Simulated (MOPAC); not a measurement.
# CH3ClF2Si2 (SMILES F[Si]1(F)[SiH2]C1Cl): a chain of runs, part 2 of 4

MOPAC 23.2.5.

## Step 4: The charge distribution at PM6-DH2X (COSMO acetonitrile) (run 3)

calc.mop

```
1SCF BONDS VECTORS EPS=35.7 LOCALIZE PM6-DH2X AUX(PRECISION=9) THREADS=1
CH3ClF2Si2
F[Si]1(F)[SiH2]C1Cl
F      0.930641 +1    -1.195319 +1     1.815393 +1
Si     0.859112 +1    -0.479587 +1     0.398770 +1
F      2.317159 +1    -0.394025 +1    -0.227192 +1
Si    -0.686931 +1    -0.617729 +1    -0.761093 +1
C     -0.276294 +1     0.962895 +1     0.242998 +1
Cl     0.092432 +1     2.545136 +1    -0.442874 +1
H     -0.558170 +1    -0.562019 +1    -2.238417 +1
H     -1.916883 +1    -1.363705 +1    -0.401913 +1
H     -0.918714 +1     1.118844 +1     1.156355 +1
```

Started as:

```console
$ mopac calc.mop
```

calc.out:

```text
MOPAC v23.2.5
PM6-DH2X CALCULATION RESULTS

 *  PM6-DH2X   - CORRECT DISPERSION, HALOGEN AND HYDROGEN BOND TERMS USING PM6-DH2X
 *  EPS=35.7   - USE COSMO IMPLICIT SOLVATION MODEL
 *  1SCF       - DO 1 SCF AND THEN STOP
 *  THREADS=1  - MULTI-THREADING NOT USED
 *  AUX        - OUTPUT AUXILIARY INFORMATION
 *  VECTORS    - FINAL EIGENVECTORS TO BE PRINTED
 *  BONDS      - FINAL BOND-ORDER MATRIX TO BE PRINTED
 *  LOCALIZE   - LOCALIZED ORBITALS TO BE PRINTED
1SCF BONDS VECTORS EPS=35.7 LOCALIZE PM6-DH2X AUX(PRECISION=9) THREADS=1
 CH3ClF2Si2
 F[Si]1(F)[SiH2]C1Cl
   ATOM   CHEMICAL          X               Y               Z
  NUMBER   SYMBOL      (ANGSTROMS)     (ANGSTROMS)     (ANGSTROMS)

     1       F          0.93064100  *  -1.19531900  *   1.81539300  *
     2      Si          0.85911200  *  -0.47958700  *   0.39877000  *
     3       F          2.31715900  *  -0.39402500  *  -0.22719200  *
     4      Si         -0.68693100  *  -0.61772900  *  -0.76109300  *
     5       C         -0.27629400  *   0.96289500  *   0.24299800  *
     6      Cl          0.09243200  *   2.54513600  *  -0.44287400  *
     7       H         -0.55817000  *  -0.56201900  *  -2.23841700  *
     8       H         -1.91688300  *  -1.36370500  *  -0.40191300  *
     9       H         -0.91871400  *   1.11884400  *   1.15635500  *

          CARTESIAN COORDINATES

    NO.       ATOM           X           Y           Z

     1         F          0.9306     -1.1953      1.8154
     2        Si          0.8591     -0.4796      0.3988
     3         F          2.3172     -0.3940     -0.2272
     4        Si         -0.6869     -0.6177     -0.7611
     5         C         -0.2763      0.9629      0.2430
     6        Cl          0.0924      2.5451     -0.4429
     7         H         -0.5582     -0.5620     -2.2384
     8         H         -1.9169     -1.3637     -0.4019
     9         H         -0.9187      1.1188      1.1564

           Empirical Formula: C H3 F2 Si2 Cl  =     9 atoms

      MOLECULAR POINT GROUP   :   C1

      RHF CALCULATION, NO. OF DOUBLY OCCUPIED LEVELS = 18

          *********************************************
          *                                           *
          *                 WARNING                   *
          *                                           *
          *********************************************

          Dispersion parameters missing for Silicon

          *********************************************
          *                                           *
          *              END OF WARNING               *
          *                                           *
          *********************************************

 -------------------------------------------------------------------------------
 1SCF BONDS VECTORS EPS=35.7 LOCALIZE PM6-DH2X AUX(PRECISION=9) THREADS=1
 CH3ClF2Si2
 F[Si]1(F)[SiH2]C1Cl

     1SCF WAS SPECIFIED, SO BFGS WAS NOT USED
     SCF FIELD WAS ACHIEVED

                              PM6-DH2X CALCULATION

          FINAL HEAT OF FORMATION =       -194.46856 KCAL/MOL =    -813.65645 KJ/MOL
          VAN DER WAALS AREA      =        146.10 SQUARE ANGSTROMS

          DIELECTRIC ENERGY       =         -0.33283 EV
          COSMO AREA              =        146.10 SQUARE ANGSTROMS
          COSMO VOLUME            =        145.17 CUBIC ANGSTROMS

          IONIZATION POTENTIAL    =          8.684850 EV
          HOMO LUMO ENERGIES (EV) =         -8.685 -0.724
          NO. OF FILLED LEVELS    =         18
          MOLECULAR WEIGHT        =        144.6555         POINT GROUP:  C1

          MOLECULAR DIMENSIONS (Angstroms)

            Atom       Atom       Distance
           Cl     6    F     1     4.44897
            H     8    F     3     4.34659
            H     7    H     9     3.79431

          SCF CALCULATIONS        =          2

          WALL-CLOCK TIME         =      0.027 SECONDS
          COMPUTATION TIME        =      0.026 SECONDS

   ATOM   CHEMICAL          X               Y               Z
  NUMBER   SYMBOL      (ANGSTROMS)     (ANGSTROMS)     (ANGSTROMS)

     1       F          0.93064100  *  -1.19531900  *   1.81539300  *
     2      Si          0.85911200  *  -0.47958700  *   0.39877000  *
     3       F          2.31715900  *  -0.39402500  *  -0.22719200  *
     4      Si         -0.68693100  *  -0.61772900  *  -0.76109300  *
     5       C         -0.27629400  *   0.96289500  *   0.24299800  *
     6      Cl          0.09243200  *   2.54513600  *  -0.44287400  *
     7       H         -0.55817000  *  -0.56201900  *  -2.23841700  *
     8       H         -1.91688300  *  -1.36370500  *  -0.40191300  *
     9       H         -0.91871400  *   1.11884400  *   1.15635500  *

                             CARTESIAN COORDINATES

   1    F        0.930641000    -1.195319000     1.815393000
   2   Si        0.859112000    -0.479587000     0.398770000
   3    F        2.317159000    -0.394025000    -0.227192000
   4   Si       -0.686931000    -0.617729000    -0.761093000
   5    C       -0.276294000     0.962895000     0.242998000
   6   Cl        0.092432000     2.545136000    -0.442874000
   7    H       -0.558170000    -0.562019000    -2.238417000
   8    H       -1.916883000    -1.363705000    -0.401913000
   9    H       -0.918714000     1.118844000     1.156355000

           Empirical Formula: C H3 F2 Si2 Cl  =     9 atoms

      MOLECULAR POINT GROUP   :   C1

                EIGENVECTORS

   Root No.      10        11        12        13        14        15        16        17

                10 A      11 A      12 A      13 A      14 A      15 A      16 A      17 A

               -15.496   -15.344   -14.401   -13.411   -12.201   -11.169   -10.610    -9.473

  S   F    1    0.0106   -0.0063   -0.0037   -0.0099   -0.0008    0.0066    0.0071    0.0172
  Px  F    1    0.2131   -0.5402    0.3371    0.0254    0.0146   -0.0459    0.0070   -0.0285
  Py  F    1   -0.5623   -0.3017   -0.1212    0.1226   -0.0425   -0.0142    0.0300    0.0605
  Pz  F    1   -0.3058   -0.0426   -0.0448   -0.1877    0.0445   -0.0276   -0.1229   -0.1106
  S  Si    2    0.0015   -0.0018   -0.0040   -0.1277    0.1051    0.0046   -0.1850   -0.3166
  Px Si    2    0.0464   -0.0646   -0.0164    0.1000   -0.0095    0.0120    0.0613    0.0433
  Py Si    2    0.0258   -0.0386   -0.0102   -0.1492    0.0483    0.0095    0.0082    0.0200
  Pz Si    2   -0.0787    0.0963    0.0220    0.0265    0.0056   -0.0074    0.0621    0.0101
[... 30 lines of this table left out ...]
  xy Cl    6   -0.0026    0.0012    0.0017    0.0089   -0.0072   -0.0000    0.0067    0.0104
  S   H    7    0.0092   -0.0373   -0.0616    0.1991    0.0827    0.5352    0.1239   -0.0209
  S   H    8   -0.0425    0.0631    0.0504    0.2326    0.1512   -0.4960    0.1041   -0.0463
  S   H    9   -0.1241    0.1118    0.3247    0.1496    0.0062    0.0776    0.2091   -0.0851

   Root No.      18        19        20        21        22        23        24        25

                18 A      19 A      20 A      21 A      22 A      23 A      24 A      25 A

                -8.685    -0.724     0.005     0.218     0.521     0.800     1.123     1.583

  S   F    1    0.0184    0.0282    0.0417   -0.0079   -0.0270    0.0023   -0.0307   -0.0118
  Px  F    1   -0.0256   -0.1072   -0.0078   -0.0382   -0.0806   -0.0374    0.0130    0.0884
  Py  F    1    0.0102   -0.0618   -0.0104   -0.0754   -0.0767    0.0596   -0.0313   -0.1938
  Pz  F    1   -0.1075    0.0149   -0.0767    0.0112    0.0526    0.0528    0.1131   -0.0766
  S  Si    2   -0.2084    0.0303   -0.3309    0.1351    0.3006    0.1069    0.1707    0.0970
  Px Si    2    0.0675    0.3047   -0.2720   -0.0158    0.1323    0.0371    0.0617   -0.1892
  Py Si    2    0.3037    0.1485    0.1329    0.0835   -0.0512    0.0719    0.0362    0.4368
  Pz Si    2    0.1507   -0.3620   -0.2310    0.0333    0.0560   -0.0518   -0.0451    0.2937
[... 30 lines of this table left out ...]
  xy Cl    6   -0.0079    0.0014   -0.0034   -0.0012    0.0002    0.0046   -0.0003    0.0032
  S   H    7    0.1966   -0.0567   -0.1034    0.0176    0.0715    0.0312    0.1504    0.0128
  S   H    8    0.2233    0.0646   -0.0831    0.0161    0.0809    0.0387    0.1375    0.0275
  S   H    9   -0.0702    0.1050    0.0328   -0.0202   -0.0026    0.1057    0.0296   -0.0568

              NET ATOMIC CHARGES AND DIPOLE CONTRIBUTIONS

  ATOM NO.   TYPE          CHARGE      No. of ELECS.   s-Pop       p-Pop       d-Pop
    1          F          -0.332216        7.3322     1.93134     5.40088
    2         Si           0.638251        3.3617     1.09362     0.98412     1.28401
    3          F          -0.337205        7.3372     1.93123     5.40597
    4         Si           0.551253        3.4487     1.16994     1.68988     0.58893
    5          C          -0.605375        4.6054     1.13831     3.46707
    6         Cl          -0.130031        7.1300     1.98783     5.13642     0.00579
    7          H          -0.015649        1.0156     1.01565
    8          H           0.001146        0.9989     0.99885
    9          H           0.229826        0.7702     0.77017
 DIPOLE           X         Y         Z       TOTAL
 POINT-CHG.    -4.660    -3.680    -2.309     6.371
 HYBRID         1.110     1.860     1.355     2.555
 SUM           -3.550    -1.820    -0.954     4.102

          ATOMIC ORBITAL ELECTRON POPULATIONS

     Atom    s        px        py        pz      x^2-y^2     xz        z^2       yz        xy
    1  F   1.93134   1.87103   1.82238   1.70747
    2 Si   1.09362   0.28263   0.42830   0.27319   0.20319   0.26664   0.21753   0.28528   0.31136
    3  F   1.93123   1.70518   1.87251   1.82828
    4 Si   1.16994   0.61450   0.40774   0.66764   0.08355   0.05483   0.19132   0.08068   0.17855
    5  C   1.13831   1.30293   0.95917   1.20497
    6 Cl   1.98783   1.95889   1.30464   1.87289   0.00173   0.00034   0.00067   0.00182   0.00122
    7  H   1.01565
    8  H   0.99885
    9  H   0.77017

          BONDING CONTRIBUTION OF EACH M.O.

  0.3217  0.2988  0.7839  1.3014  1.5734  1.3333  0.5782  0.9574  0.5727  0.6569
  0.6577  1.4018  1.5139  0.6518  2.0519  0.5097  1.2356  1.8376 -0.4900 -0.7580
 -0.3272 -1.1346 -0.7524 -0.4884 -0.6918 -0.2650 -0.7789 -1.0831 -0.5896 -1.1547
 -0.7674 -1.0632 -1.4942 -1.2114 -1.6554 -1.6893 -1.8230 -0.0039 -0.0039 -0.0097
 -0.0003 -0.0024

            (VALENCIES)   BOND ORDERS

     1  F     (1.144)     2 Si 1.106     4 Si 0.014

     2 Si     (4.402)     1  F 1.106     3  F 1.100     4 Si 1.052     5  C 1.038     6 Cl 0.036     9  H 0.032
                          7  H 0.020     8  H 0.019

     3  F     (1.138)     2 Si 1.100     4 Si 0.016

     4 Si     (3.844)     2 Si 1.052     8  H 0.949     7  H 0.948     5  C 0.817     6 Cl 0.025     9  H 0.022
                          3  F 0.016     1  F 0.014

[... 5 lines of this table left out ...]

     8  H     (1.000)     4 Si 0.949     2 Si 0.019     5  C 0.017

     9  H     (0.947)     5  C 0.886     2 Si 0.032     4 Si 0.022

          NUMBER OF ITERATIONS =  11
          LOCALIZATION VALUE =  13.329940644

 NUMBER OF CENTERS  LMO ENERGY     COMPOSITION OF ORBITALS
                                   (AS PERCENT OF THE LMO)

  1    1.0104        -35.13954   F  1 99.48
  2    1.0107        -35.07022   F  3 99.47
  3    1.0003        -25.01693   CL 6 100.0
  4    1.4662        -21.15210   F  3 80.32   SI 2 19.21
  5    1.4725        -21.12583   F  1 80.08   SI 2 19.44
  6    2.0725        -16.87654   C  5 57.84   H  9 38.38   SI 2  2.20   SI 4  1.43
  7    2.0199        -16.75896   CL 6 56.94   C  5 41.31   SI 2  1.03
  8    1.1330        -15.61514   F  3 93.75   SI 2  6.14
  9    1.1323        -15.61123   F  1 93.78   SI 2  6.12
 10    1.1464        -15.60398   F  1 93.16   SI 2  6.71
[... 4 lines of this table left out ...]
 15    2.0462        -13.50305   H  7 49.87   SI 4 48.98
 16    1.9534        -13.08356   SI 2 59.54   SI 4 39.67
 17    1.0055        -11.23580   CL 6 99.73
 18    1.0103        -11.22249   CL 6 99.49

                     LOCALIZED ORBITALS

    ROOT NO.    1           2           3           4           5           6

           -35.13954   -35.07022   -25.01693   -21.15210   -21.12583   -16.87654

  S  F   1   0.91753     0.00270    -0.00026     0.00066    -0.34941    -0.00060
 PX  F   1   0.03380    -0.00759     0.00024     0.00148     0.01112     0.00897
 PY  F   1  -0.15122     0.00279     0.00004     0.00450    -0.38582    -0.00360
 PZ  F   1   0.35909    -0.00356     0.00009    -0.00723     0.72783    -0.00673

  S Si   2  -0.01631    -0.01592     0.00025    -0.17391    -0.17502     0.00179
 PX Si   2  -0.00372     0.05201    -0.00129    -0.23875    -0.04818    -0.07162
 PY Si   2  -0.02489     0.00244    -0.00430    -0.03079     0.08058     0.01975
[... 38 lines of this table left out ...]

  S  H   8  -0.00274     0.00149    -0.00082    -0.02122    -0.01489    -0.00559

  S  H   9  -0.00393     0.00381    -0.00249    -0.00189    -0.00675     0.61948

    ROOT NO.    7           8           9          10          11          12

           -16.75896   -15.61514   -15.61123   -15.60398   -15.60055   -14.48811

  S  F   1  -0.00276     0.00468     0.00146    -0.03989    -0.00369    -0.00335
 PX  F   1   0.00230     0.01379     0.74127     0.61995    -0.00827    -0.00101
 PY  F   1  -0.00070    -0.00479    -0.54617     0.66404    -0.00282    -0.00941
 PZ  F   1   0.00261    -0.00212    -0.29995     0.32355     0.00012     0.01208

  S Si   2   0.01013    -0.00399     0.00495     0.01097     0.01138     0.28639
 PX Si   2  -0.02855    -0.02873     0.11797     0.09938     0.03159    -0.08883
 PY Si   2  -0.03539     0.12889    -0.08023     0.10751     0.06866     0.34533
[... 38 lines of this table left out ...]

  S  H   8  -0.01659     0.00217     0.00617     0.00594    -0.00650     0.03199

  S  H   9  -0.00628     0.00547     0.01263     0.00104    -0.00291     0.01135

    ROOT NO.   13          14          15          16          17          18

           -14.46816   -13.50871   -13.50305   -13.08356   -11.23580   -11.22249

  S  F   1  -0.00472     0.00220     0.00459    -0.00059    -0.00157     0.00212
 PX  F   1   0.00021     0.00512     0.00080     0.00045    -0.00053    -0.00038
 PY  F   1  -0.00438     0.00413     0.00313     0.00026    -0.00001     0.00148
 PZ  F   1   0.00549    -0.00476    -0.00667    -0.00130     0.00265    -0.00475

  S Si   2   0.05303    -0.04002    -0.03985     0.62921     0.00198    -0.03298
 PX Si   2   0.11393    -0.07297    -0.03066    -0.14313    -0.00817     0.00473
 PY Si   2  -0.04549    -0.00286     0.02162    -0.20780    -0.00900     0.00623
[... 38 lines of this table left out ...]

  S  H   8   0.05516     0.69989    -0.03863    -0.05185    -0.00972    -0.01135

  S  H   9  -0.01043     0.00458     0.00622     0.00636    -0.02579     0.00268

          BONDING CONTRIBUTION OF EACH M.O.

  0.0380  0.0390  0.0010  1.2519  1.2629  2.0561  2.0104  0.4601  0.4568  0.5067
  0.5029  1.8767  1.9014  1.9853  1.9868  1.8499  0.0190  0.0328 -0.4900 -0.7580
 -0.3272 -1.1346 -0.7524 -0.4884 -0.6918 -0.2650 -0.7789 -1.0831 -0.5896 -1.1547
 -0.7674 -1.0632 -1.4942 -1.2114 -1.6554 -1.6893 -1.8230 -0.0039 -0.0039 -0.0097
 -0.0003 -0.0024

 *                    *
 * JOB ENDED NORMALLY *
 *                    *

 TOTAL JOB TIME:             0.04 SECONDS

 == MOPAC DONE ==
```

Wall time 0.06 s (1 thread of Arm Neoverse N1, shared host).

Atomic charges (e):

| atom | program's own |
| --- | --- |
| F1 | -0.332 |
| Si2 | +0.638 |
| F3 | -0.337 |
| Si4 | +0.551 |
| C5 | -0.605 |
| Cl6 | -0.130 |
| H7 | -0.016 |
| H8 | +0.001 |
| H9 | +0.230 |

[end of part 2 of 4]
